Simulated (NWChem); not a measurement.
```json
[
 {"": "A", "SMILES": "[SiH3]Cl", "formula": "SiH3Cl", "geometry optimised at": "PBE0/def2-SVP"},
 {"": "B", "SMILES": "ClC(C)Cl", "formula": "C2H4Cl2", "geometry optimised at": "PBE0/def2-SVP"},
 {"": "C", "SMILES": "O=S(=O)=O", "formula": "SO3", "geometry optimised at": "PBE0/def2-SVP"},
 {"": "D", "SMILES": "FC(Br)(Br)Br", "formula": "CBr3F", "geometry optimised at": "PBE0/def2-SVP"}
]
```

Rank by dipole moment, lowest first, as NWChem gives it at M06-2X/def2-TZVPD.

C (0.00 D), D (0.46 D), A (1.41 D), B (2.10 D)
